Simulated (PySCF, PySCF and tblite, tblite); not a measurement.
# C₆H₁₀OSSi: conformers and averaged spectra, part 3 of 4

PySCF and tblite. Atoms count from 0. Earlier steps stand in the parts before.

## Step 8: Shieldings, conformer 2: KT2/6-31G*

The job: settings as JSON, then the geometry in Å.

```
{"job": {"xc": "KT2", "basis": "6-31G*", "kind": "nmr", "pop": false}, "charge": 0, "multiplicity": 1}
C     -1.726938     1.866273     1.301329
C     -1.225219     0.914169     0.773699
C     -0.654391    -0.232919     0.136895
C      0.576251     0.081346    -0.696009
O      1.639302     0.402240     0.146115
Si     3.122370     0.933834    -0.230820
C     -0.708918    -1.550453     0.883139
C     -1.567301    -1.345686    -0.321417
S     -3.357536    -1.225276    -0.197850
H     -2.143499     2.709039     1.766384
H      0.840004    -0.789849    -1.310203
H      0.360338     0.921157    -1.370042
H      3.058348     2.195067    -0.974921
H      3.663313     1.056037     1.110571
H      3.830186    -0.041816    -1.067767
H     -1.183775    -1.549913     1.853236
H      0.142289    -2.210256     0.807900
H     -1.311403    -1.863476    -1.235715
H     -3.363225    -0.260267     0.720753
```

Standard output:

```text
coarse grid: 17056 points
cycle   1  E = -1008.3497096546  dE =  1.244e+00  |g| = 8.461e-01  |ddm| = 4.625e+00
cycle   2  E = -1007.8224900005  dE =  5.272e-01  |g| = 1.776e+00  |ddm| = 3.319e+00
cycle   3  E = -1008.4951874020  dE = -6.727e-01  |g| = 2.340e-01  |ddm| = 2.689e+00
cycle   4  E = -1008.5069469073  dE = -1.176e-02  |g| = 1.020e-01  |ddm| = 4.252e-01
cycle   5  E = -1008.5074895500  dE = -5.426e-04  |g| = 9.108e-02  |ddm| = 1.739e-01
cycle   6  E = -1008.5096280876  dE = -2.139e-03  |g| = 1.678e-02  |ddm| = 1.022e-01
cycle   7  E = -1008.5096969388  dE = -6.885e-05  |g| = 5.463e-03  |ddm| = 2.559e-02
cycle   8  E = -1008.5097052009  dE = -8.262e-06  |g| = 9.710e-04  |ddm| = 8.401e-03
final grid: 155848 points
cycle   9  E = -1008.3291760432  dE = -1.088e-04  |g| = 1.527e-02  |ddm| = 1.071e-01
cycle  10  E = -1008.3290021588  dE =  1.739e-04  |g| = 3.046e-02  |ddm| = 5.275e-02
cycle  11  E = -1008.3292207821  dE = -2.186e-04  |g| = 7.025e-03  |ddm| = 3.917e-02
cycle  12  E = -1008.3292338363  dE = -1.305e-05  |g| = 1.362e-03  |ddm| = 7.844e-03
cycle  13  E = -1008.3292342765  dE = -4.402e-07  |g| = 2.934e-04  |ddm| = 1.686e-03
cycle  14  E = -1008.3292342968  dE = -2.028e-08  |g| = 8.306e-05  |ddm| = 5.090e-04
cycle  15  E = -1008.3292342983  dE = -1.570e-09  |g| = 2.495e-05  |ddm| = 1.515e-04
cycle  16  E = -1008.3292342985  dE = -1.471e-10  |g| = 7.567e-06  |ddm| = 4.965e-05
converged SCF energy = -1008.3292342985

GIAO shielding tensors (ppm)
atom      isotropic    diamagn.    paramagn.     s11        s22        s33       span
  0 C      134.479     284.644    -150.164     64.096     81.833    257.509    193.413
  1 C      123.718     234.498    -110.780     37.410     48.531    285.212    247.801
  2 C      168.157     255.985     -87.829    131.403    162.439    210.628     79.225
  3 C      121.677     247.237    -125.560     96.804    117.549    150.678     53.874
  4 O      307.592     393.295     -85.704    271.247    318.503    333.025     61.777
  5 Si     426.046     883.420    -457.373    380.000    384.143    513.994    133.994
  6 C      169.481     255.500     -86.019    143.606    162.942    201.896     58.290
  7 C      167.927     255.731     -87.804    140.374    164.393    199.015     58.641
  8 S      605.283    1054.332    -449.049    461.246    547.180    807.424    346.178
  9 H       30.943      34.108      -3.165     25.312     26.266     41.252     15.939
 10 H       29.097      32.029      -2.932     23.152     31.505     32.634      9.481
 11 H       27.781      31.297      -3.516     22.778     29.681     30.885      8.106
 12 H       26.976      29.820      -2.844     23.295     25.447     32.187      8.892
 13 H       27.071      30.186      -3.115     23.102     25.414     32.697      9.594
 14 H       27.068      29.630      -2.561     23.353     25.304     32.549      9.196
 15 H       31.728      31.526       0.202     26.682     30.316     38.185     11.503
 16 H       30.931      31.759      -0.828     25.757     28.051     38.983     13.226
 17 H       30.516      31.100      -0.584     22.945     29.357     39.246     16.301
 18 H       30.349      28.926       1.423     21.786     31.634     37.626     15.839
```

It took 39 s on 1 thread of AMD EPYC 7R43, shared host; peak memory 0.65 GiB.

Key values: HOMO -5.30 eV, LUMO -0.56 eV; dipole 1.50 D.

## Step 9: Single-point energy, conformer 2: B3LYP/def2-SVP

Changed since step 8:

```diff
@@ -1,2 +1,2 @@
-{"job": {"xc": "KT2", "basis": "6-31G*", "kind": "nmr", "pop": false}, "charge": 0, "multiplicity": 1}
+{"job": {"xc": "B3LYP", "basis": "def2-SVP", "kind": "sp"}, "charge": 0, "multiplicity": 1}
 C     -1.726938     1.866273     1.301329
```

Standard output:

```text
coarse grid: 17056 points
cycle   1  E = -996.8037449250  dE =  1.270e+00  |g| = 7.537e-01  |ddm| = 4.897e+00
cycle   2  E = -996.6137872199  dE =  1.900e-01  |g| = 1.246e+00  |ddm| = 2.472e+00
cycle   3  E = -996.9176388686  dE = -3.039e-01  |g| = 1.336e-01  |ddm| = 1.768e+00
cycle   4  E = -996.9214559545  dE = -3.817e-03  |g| = 3.809e-02  |ddm| = 2.246e-01
cycle   5  E = -996.9217799659  dE = -3.240e-04  |g| = 1.586e-02  |ddm| = 6.053e-02
cycle   6  E = -996.9218320703  dE = -5.210e-05  |g| = 7.003e-03  |ddm| = 2.297e-02
cycle   7  E = -996.9218431826  dE = -1.111e-05  |g| = 2.245e-03  |ddm| = 8.979e-03
cycle   8  E = -996.9218444642  dE = -1.282e-06  |g| = 3.767e-04  |ddm| = 2.745e-03
final grid: 155848 points
cycle   9  E = -997.0611610269  dE = -4.251e-05  |g| = 4.476e-03  |ddm| = 4.268e-02
cycle  10  E = -997.0611587008  dE =  2.326e-06  |g| = 5.602e-03  |ddm| = 1.238e-02
cycle  11  E = -997.0611661958  dE = -7.495e-06  |g| = 8.215e-04  |ddm| = 7.483e-03
cycle  12  E = -997.0611663401  dE = -1.442e-07  |g| = 3.118e-04  |ddm| = 1.394e-03
cycle  13  E = -997.0611663586  dE = -1.854e-08  |g| = 1.528e-04  |ddm| = 3.879e-04
cycle  14  E = -997.0611663640  dE = -5.413e-09  |g| = 4.454e-05  |ddm| = 1.934e-04
cycle  15  E = -997.0611663645  dE = -4.652e-10  |g| = 8.895e-06  |ddm| = 6.428e-05
converged SCF energy = -997.0611663645
```

Wall time 12 s (1 thread of AMD EPYC 7R43, shared host); peak memory 0.65 GiB.

Key values: HOMO -6.20 eV, LUMO 0.32 eV; dipole 1.22 D.

## Step 10: Shieldings, conformer 3: KT2/6-31G*

The job: settings as JSON, then the geometry in Å.

```
{"job": {"xc": "KT2", "basis": "6-31G*", "kind": "nmr", "pop": false}, "charge": 0, "multiplicity": 1}
C     -2.275058    -2.082686     1.529725
C     -1.555137    -1.276749     1.013702
C     -0.706833    -0.300387     0.400599
C      0.690756    -0.822060     0.092941
O      1.455637     0.164307    -0.523878
Si     2.987134     0.091839    -1.051615
C     -1.332895     0.703390    -0.533548
C     -0.841698     1.145062     0.809192
S     -2.024358     1.581151     2.095687
H     -2.906335    -2.785400     1.984547
H      1.170110    -1.144147     1.027807
H      0.608423    -1.701582    -0.560644
H      3.097145     1.446325    -1.566666
H      3.909857    -0.203683     0.047301
H      3.139019    -0.946278    -2.074930
H     -2.400265     0.638879    -0.685283
H     -0.762908     1.005080    -1.399315
H      0.070756     1.723494     0.861829
H     -2.333155     2.772696     1.581142
```

Standard output:

```text
coarse grid: 17056 points
cycle   1  E = -1008.3574288982  dE =  1.239e+00  |g| = 8.315e-01  |ddm| = 4.642e+00
cycle   2  E = -1007.8958778309  dE =  4.616e-01  |g| = 1.688e+00  |ddm| = 3.075e+00
cycle   3  E = -1008.4975804964  dE = -6.017e-01  |g| = 2.367e-01  |ddm| = 2.418e+00
cycle   4  E = -1008.5106184648  dE = -1.304e-02  |g| = 7.800e-02  |ddm| = 4.408e-01
cycle   5  E = -1008.5111648446  dE = -5.464e-04  |g| = 6.642e-02  |ddm| = 1.485e-01
cycle   6  E = -1008.5122921043  dE = -1.127e-03  |g| = 1.661e-02  |ddm| = 7.742e-02
cycle   7  E = -1008.5123646187  dE = -7.251e-05  |g| = 3.065e-03  |ddm| = 2.377e-02
cycle   8  E = -1008.5123670670  dE = -2.448e-06  |g| = 7.895e-04  |ddm| = 4.963e-03
final grid: 155848 points
cycle   9  E = -1008.3313681032  dE = -1.187e-04  |g| = 1.414e-02  |ddm| = 8.864e-02
cycle  10  E = -1008.3312423812  dE =  1.257e-04  |g| = 2.706e-02  |ddm| = 4.560e-02
cycle  11  E = -1008.3314074585  dE = -1.651e-04  |g| = 5.751e-03  |ddm| = 3.331e-02
cycle  12  E = -1008.3314161266  dE = -8.668e-06  |g| = 1.667e-03  |ddm| = 6.906e-03
cycle  13  E = -1008.3314167879  dE = -6.613e-07  |g| = 2.842e-04  |ddm| = 2.034e-03
cycle  14  E = -1008.3314168090  dE = -2.109e-08  |g| = 6.904e-05  |ddm| = 5.192e-04
cycle  15  E = -1008.3314168102  dE = -1.165e-09  |g| = 1.855e-05  |ddm| = 1.254e-04
cycle  16  E = -1008.3314168102  dE = -8.049e-11  |g| = 5.415e-06  |ddm| = 3.038e-05
converged SCF energy = -1008.3314168102

GIAO shielding tensors (ppm)
atom      isotropic    diamagn.    paramagn.     s11        s22        s33       span
  0 C      136.024     283.621    -147.597     67.895     78.781    261.395    193.500
  1 C      127.276     234.003    -106.728     41.989     49.291    290.547    248.557
  2 C      172.551     255.967     -83.417    143.628    157.900    216.124     72.497
  3 C      130.984     245.666    -114.682    107.939    118.941    166.073     58.134
  4 O      318.539     395.009     -76.470    279.395    336.732    339.490     60.095
  5 Si     423.339     883.174    -459.835    378.754    379.058    512.205    133.451
  6 C      170.474     255.350     -84.876    143.343    172.719    195.360     52.017
  7 C      171.687     255.883     -84.196    147.364    161.036    206.662     59.298
  8 S      590.088    1054.215    -464.126    441.184    538.055    791.025    349.840
  9 H       31.131      33.281      -2.150     25.700     26.093     41.600     15.900
 10 H       28.227      30.322      -2.095     23.231     29.723     31.728      8.497
 11 H       28.279      30.495      -2.217     22.841     29.718     32.278      9.437
 12 H       27.214      30.250      -3.036     22.887     25.820     32.935     10.048
 13 H       27.027      29.406      -2.380     23.372     25.221     32.488      9.116
 14 H       27.037      29.498      -2.460     23.384     25.149     32.578      9.194
 15 H       31.527      31.177       0.349     26.528     29.319     38.733     12.205
 16 H       30.827      32.270      -1.443     24.507     29.625     38.348     13.841
 17 H       29.789      32.575      -2.787     20.317     30.670     38.379     18.063
 18 H       30.650      28.350       2.300     22.896     28.771     40.283     17.386
```

It took 39 s on 1 thread of AMD EPYC 7R43, shared host; peak memory 0.65 GiB.

Key values: HOMO -5.31 eV, LUMO -0.64 eV; dipole 1.85 D.

## Step 11: Single-point energy, conformer 3: B3LYP/def2-SVP

Changed since step 10:

```diff
@@ -1,2 +1,2 @@
-{"job": {"xc": "KT2", "basis": "6-31G*", "kind": "nmr", "pop": false}, "charge": 0, "multiplicity": 1}
+{"job": {"xc": "B3LYP", "basis": "def2-SVP", "kind": "sp"}, "charge": 0, "multiplicity": 1}
 C     -2.275058    -2.082686     1.529725
```

Standard output:

```text
coarse grid: 17056 points
cycle   1  E = -996.8129883543  dE =  1.264e+00  |g| = 7.363e-01  |ddm| = 4.896e+00
cycle   2  E = -996.6502110238  dE =  1.628e-01  |g| = 1.183e+00  |ddm| = 2.228e+00
cycle   3  E = -996.9212167315  dE = -2.710e-01  |g| = 1.400e-01  |ddm| = 1.506e+00
cycle   4  E = -996.9254001912  dE = -4.183e-03  |g| = 4.012e-02  |ddm| = 2.498e-01
cycle   5  E = -996.9257582496  dE = -3.581e-04  |g| = 1.878e-02  |ddm| = 7.248e-02
cycle   6  E = -996.9258271421  dE = -6.889e-05  |g| = 8.486e-03  |ddm| = 2.438e-02
cycle   7  E = -996.9258452266  dE = -1.808e-05  |g| = 1.660e-03  |ddm| = 9.491e-03
cycle   8  E = -996.9258459139  dE = -6.872e-07  |g| = 3.753e-04  |ddm| = 2.546e-03
final grid: 155848 points
cycle   9  E = -997.0646583325  dE = -4.008e-05  |g| = 4.955e-03  |ddm| = 4.279e-02
cycle  10  E = -997.0646522961  dE =  6.036e-06  |g| = 7.078e-03  |ddm| = 1.449e-02
cycle  11  E = -997.0646641085  dE = -1.181e-05  |g| = 1.522e-03  |ddm| = 9.329e-03
cycle  12  E = -997.0646646631  dE = -5.545e-07  |g| = 3.831e-04  |ddm| = 1.699e-03
cycle  13  E = -997.0646646973  dE = -3.420e-08  |g| = 1.158e-04  |ddm| = 4.948e-04
cycle  14  E = -997.0646647002  dE = -2.916e-09  |g| = 3.717e-05  |ddm| = 1.681e-04
cycle  15  E = -997.0646647005  dE = -3.240e-10  |g| = 7.864e-06  |ddm| = 5.490e-05
converged SCF energy = -997.0646647005
```

It took 12 s on 1 thread of AMD EPYC 7R43, shared host; peak memory 0.68 GiB.

Key values: HOMO -6.23 eV, LUMO 0.23 eV; dipole 1.60 D.

## Step 12: Shieldings, conformer 4: KT2/6-31G*

The job: settings as JSON, then the geometry in Å.

```
{"job": {"xc": "KT2", "basis": "6-31G*", "kind": "nmr", "pop": false}, "charge": 0, "multiplicity": 1}
C      1.563275     2.204428     0.884016
C      1.167823     1.227847     0.312422
C      0.713822     0.043359    -0.348741
C     -0.754092     0.082622    -0.738597
O     -1.544561    -0.029143     0.402365
Si    -3.154957     0.054613     0.556533
C      1.696173    -0.687700    -1.238653
C      1.286828    -1.291114     0.066524
S      2.454679    -1.461298     1.422400
H      1.892562     3.072143     1.372430
H     -0.970540     1.026451    -1.257633
H     -0.974649    -0.743689    -1.427700
H     -3.253651    -0.136324     1.991553
H     -3.660828     1.345841     0.080091
H     -3.809850    -0.996499    -0.231226
H      2.691736    -0.274739    -1.312658
H      1.330649    -1.128392    -2.154408
H      0.619725    -2.141694     0.056353
H      2.696051    -0.157463     1.557466
```

Standard output:

```text
coarse grid: 17056 points
cycle   1  E = -1008.3506706003  dE =  1.245e+00  |g| = 8.438e-01  |ddm| = 4.618e+00
cycle   2  E = -1007.8345274001  dE =  5.161e-01  |g| = 1.762e+00  |ddm| = 3.319e+00
cycle   3  E = -1008.4955592852  dE = -6.610e-01  |g| = 2.354e-01  |ddm| = 2.676e+00
cycle   4  E = -1008.5074038210  dE = -1.184e-02  |g| = 9.994e-02  |ddm| = 4.109e-01
cycle   5  E = -1008.5079501457  dE = -5.463e-04  |g| = 8.802e-02  |ddm| = 1.679e-01
cycle   6  E = -1008.5099467181  dE = -1.997e-03  |g| = 1.714e-02  |ddm| = 9.975e-02
cycle   7  E = -1008.5100204798  dE = -7.376e-05  |g| = 4.640e-03  |ddm| = 2.425e-02
cycle   8  E = -1008.5100266843  dE = -6.204e-06  |g| = 8.239e-04  |ddm| = 7.422e-03
final grid: 155848 points
cycle   9  E = -1008.3289813286  dE = -1.138e-04  |g| = 1.523e-02  |ddm| = 1.134e-01
cycle  10  E = -1008.3288110616  dE =  1.703e-04  |g| = 3.051e-02  |ddm| = 5.072e-02
cycle  11  E = -1008.3290258190  dE = -2.148e-04  |g| = 6.594e-03  |ddm| = 3.792e-02
cycle  12  E = -1008.3290372431  dE = -1.142e-05  |g| = 1.416e-03  |ddm| = 7.501e-03
cycle  13  E = -1008.3290377187  dE = -4.756e-07  |g| = 2.966e-04  |ddm| = 1.757e-03
cycle  14  E = -1008.3290377412  dE = -2.249e-08  |g| = 7.667e-05  |ddm| = 5.370e-04
cycle  15  E = -1008.3290377427  dE = -1.436e-09  |g| = 2.263e-05  |ddm| = 1.455e-04
cycle  16  E = -1008.3290377428  dE = -1.180e-10  |g| = 7.653e-06  |ddm| = 4.497e-05
converged SCF energy = -1008.3290377428

GIAO shielding tensors (ppm)
atom      isotropic    diamagn.    paramagn.     s11        s22        s33       span
  0 C      133.928     284.441    -150.513     67.627     78.815    255.342    187.715
  1 C      124.124     234.887    -110.763     40.952     45.832    285.587    244.635
  2 C      168.521     256.158     -87.637    137.874    157.189    210.499     72.625
  3 C      121.429     246.307    -124.877     96.622    117.731    149.936     53.314
  4 O      307.270     394.766     -87.497    269.695    321.865    330.249     60.554
  5 Si     425.998     883.567    -457.569    380.578    383.684    513.732    133.154
  6 C      167.871     257.214     -89.343    144.217    161.067    198.329     54.112
  7 C      169.104     254.257     -85.153    140.130    164.145    203.038     62.908
  8 S      601.862    1055.261    -453.399    459.224    535.580    810.783    351.560
  9 H       30.901      34.004      -3.103     25.517     26.049     41.136     15.619
 10 H       27.650      30.639      -2.989     22.818     28.806     31.325      8.507
 11 H       29.110      31.648      -2.538     23.444     31.023     32.863      9.419
 12 H       27.047      30.430      -3.383     23.046     25.509     32.587      9.541
 13 H       26.987      29.757      -2.770     23.234     25.407     32.319      9.085
 14 H       27.057      29.662      -2.606     23.306     25.301     32.564      9.258
 15 H       31.819      30.896       0.923     26.589     30.382     38.486     11.896
 16 H       31.134      31.325      -0.191     25.353     28.546     39.501     14.147
 17 H       30.271      31.691      -1.420     23.481     28.441     38.890     15.410
 18 H       30.279      29.876       0.402     21.707     31.701     37.428     15.721
```

Wall time 39 s (1 thread of AMD EPYC 7R43, shared host); peak memory 0.61 GiB.

This run: HOMO -5.21 eV, LUMO -0.53 eV; dipole 2.42 D.

## Step 13: Single-point energy, conformer 4: B3LYP/def2-SVP

Changed since step 12:

```diff
@@ -1,2 +1,2 @@
-{"job": {"xc": "KT2", "basis": "6-31G*", "kind": "nmr", "pop": false}, "charge": 0, "multiplicity": 1}
+{"job": {"xc": "B3LYP", "basis": "def2-SVP", "kind": "sp"}, "charge": 0, "multiplicity": 1}
 C      1.563275     2.204428     0.884016
```

Standard output:

```text
coarse grid: 17056 points
cycle   1  E = -996.8051287538  dE =  1.270e+00  |g| = 7.511e-01  |ddm| = 4.891e+00
cycle   2  E = -996.6216731853  dE =  1.835e-01  |g| = 1.233e+00  |ddm| = 2.451e+00
cycle   3  E = -996.9183401816  dE = -2.967e-01  |g| = 1.352e-01  |ddm| = 1.737e+00
cycle   4  E = -996.9221633483  dE = -3.823e-03  |g| = 4.014e-02  |ddm| = 2.216e-01
cycle   5  E = -996.9225310825  dE = -3.677e-04  |g| = 1.447e-02  |ddm| = 6.045e-02
cycle   6  E = -996.9225750219  dE = -4.394e-05  |g| = 6.228e-03  |ddm| = 2.194e-02
cycle   7  E = -996.9225834399  dE = -8.418e-06  |g| = 2.442e-03  |ddm| = 8.428e-03
final grid: 155848 points
cycle   8  E = -997.0609856782  dE = -3.640e-05  |g| = 7.856e-03  |ddm| = 5.114e-02
cycle   9  E = -997.0609340914  dE =  5.159e-05  |g| = 1.621e-02  |ddm| = 2.570e-02
cycle  10  E = -997.0610004119  dE = -6.632e-05  |g| = 2.376e-03  |ddm| = 1.765e-02
cycle  11  E = -997.0610018085  dE = -1.397e-06  |g| = 3.246e-04  |ddm| = 2.444e-03
cycle  12  E = -997.0610018308  dE = -2.234e-08  |g| = 1.360e-04  |ddm| = 7.005e-04
cycle  13  E = -997.0610018346  dE = -3.720e-09  |g| = 4.098e-05  |ddm| = 2.025e-04
cycle  14  E = -997.0610018349  dE = -3.793e-10  |g| = 8.924e-06  |ddm| = 6.292e-05
converged SCF energy = -997.0610018349
```

Wall time 12 s (1 thread of AMD EPYC 7R43, shared host); peak memory 0.65 GiB.

Key values: HOMO -6.11 eV, LUMO 0.33 eV; dipole 2.14 D.

## Step 14: Shieldings, conformer 5: KT2/6-31G*

The job: settings as JSON, then the geometry in Å.

```
{"job": {"xc": "KT2", "basis": "6-31G*", "kind": "nmr", "pop": false}, "charge": 0, "multiplicity": 1}
C     -1.211669    -2.403314     1.029529
C     -1.018684    -1.408478     0.391280
C     -0.780196    -0.202336    -0.341213
C      0.644885    -0.060482    -0.847425
O      1.488685     0.233394     0.223260
Si     3.103026     0.365304     0.260169
C     -1.916125     0.383318    -1.141269
C     -1.473047     1.063853     0.113447
S     -2.566532     1.037001     1.542947
H     -1.384851    -3.282479     1.574125
H      0.958759    -0.995054    -1.330919
H      0.697125     0.744477    -1.592586
H      3.267131     0.667963     1.670560
H      3.744386    -0.879918    -0.170502
H      3.560469     1.437552    -0.630987
H     -2.857803    -0.144624    -1.113403
H     -1.694318     0.850081    -2.089580
H     -0.920280     1.990769     0.033975
H     -1.650762     0.612223     2.411131
```

Standard output:

```text
coarse grid: 17056 points
cycle   1  E = -1008.3492640926  dE =  1.241e+00  |g| = 8.460e-01  |ddm| = 4.634e+00
cycle   2  E = -1007.8394634871  dE =  5.098e-01  |g| = 1.754e+00  |ddm| = 3.294e+00
cycle   3  E = -1008.4949899407  dE = -6.555e-01  |g| = 2.385e-01  |ddm| = 2.626e+00
cycle   4  E = -1008.5072717010  dE = -1.228e-02  |g| = 9.819e-02  |ddm| = 4.277e-01
cycle   5  E = -1008.5079375453  dE = -6.658e-04  |g| = 8.441e-02  |ddm| = 1.679e-01
cycle   6  E = -1008.5097468880  dE = -1.809e-03  |g| = 1.836e-02  |ddm| = 9.798e-02
cycle   7  E = -1008.5098329553  dE = -8.607e-05  |g| = 4.536e-03  |ddm| = 2.645e-02
cycle   8  E = -1008.5098387559  dE = -5.801e-06  |g| = 8.963e-04  |ddm| = 7.099e-03
final grid: 155848 points
cycle   9  E = -1008.3292154974  dE = -1.143e-04  |g| = 1.498e-02  |ddm| = 1.093e-01
cycle  10  E = -1008.3290620368  dE =  1.535e-04  |g| = 2.931e-02  |ddm| = 5.084e-02
cycle  11  E = -1008.3292586378  dE = -1.966e-04  |g| = 6.560e-03  |ddm| = 3.761e-02
cycle  12  E = -1008.3292698287  dE = -1.119e-05  |g| = 1.556e-03  |ddm| = 7.674e-03
cycle  13  E = -1008.3292704048  dE = -5.762e-07  |g| = 3.054e-04  |ddm| = 1.855e-03
cycle  14  E = -1008.3292704284  dE = -2.357e-08  |g| = 8.029e-05  |ddm| = 5.503e-04
cycle  15  E = -1008.3292704300  dE = -1.557e-09  |g| = 2.258e-05  |ddm| = 1.564e-04
cycle  16  E = -1008.3292704301  dE = -1.089e-10  |g| = 7.475e-06  |ddm| = 4.550e-05
converged SCF energy = -1008.3292704301

GIAO shielding tensors (ppm)
atom      isotropic    diamagn.    paramagn.     s11        s22        s33       span
  0 C      135.321     284.209    -148.887     71.153     77.032    257.779    186.626
  1 C      125.079     234.442    -109.363     42.329     45.426    287.481    245.152
  2 C      167.894     257.645     -89.751    136.369    156.569    210.744     74.375
  3 C      122.022     246.517    -124.495     97.529    118.400    150.138     52.609
  4 O      307.544     395.508     -87.964    270.449    321.731    330.451     60.002
  5 Si     426.009     883.765    -457.756    380.421    383.814    513.792    133.372
  6 C      170.044     256.378     -86.333    147.768    165.282    197.082     49.314
  7 C      170.788     255.242     -84.454    138.941    163.710    209.712     70.771
  8 S      583.291    1055.293    -472.003    451.836    524.490    773.547    321.710
  9 H       31.036      33.845      -2.809     25.747     26.056     41.304     15.557
 10 H       27.763      30.616      -2.853     22.800     28.895     31.594      8.794
 11 H       29.144      31.706      -2.563     23.382     31.056     32.993      9.611
 12 H       27.098      30.723      -3.625     23.029     25.636     32.629      9.600
 13 H       27.004      29.881      -2.877     23.290     25.374     32.347      9.058
 14 H       27.085      29.807      -2.722     23.387     25.281     32.587      9.201
 15 H       31.317      30.125       1.192     26.073     29.276     38.602     12.528
 16 H       31.173      31.024       0.149     25.533     28.275     39.712     14.179
 17 H       29.731      32.268      -2.537     21.794     29.176     38.224     16.430
 18 H       30.082      30.480      -0.399     22.580     29.158     38.507     15.927
```

Run time: 40 s. Hardware: 1 thread of AMD EPYC 7R43, shared host; peak memory 0.65 GiB.

Key values: HOMO -5.40 eV, LUMO -0.55 eV; dipole 2.07 D.

(Part 3 of 4 ends here.)
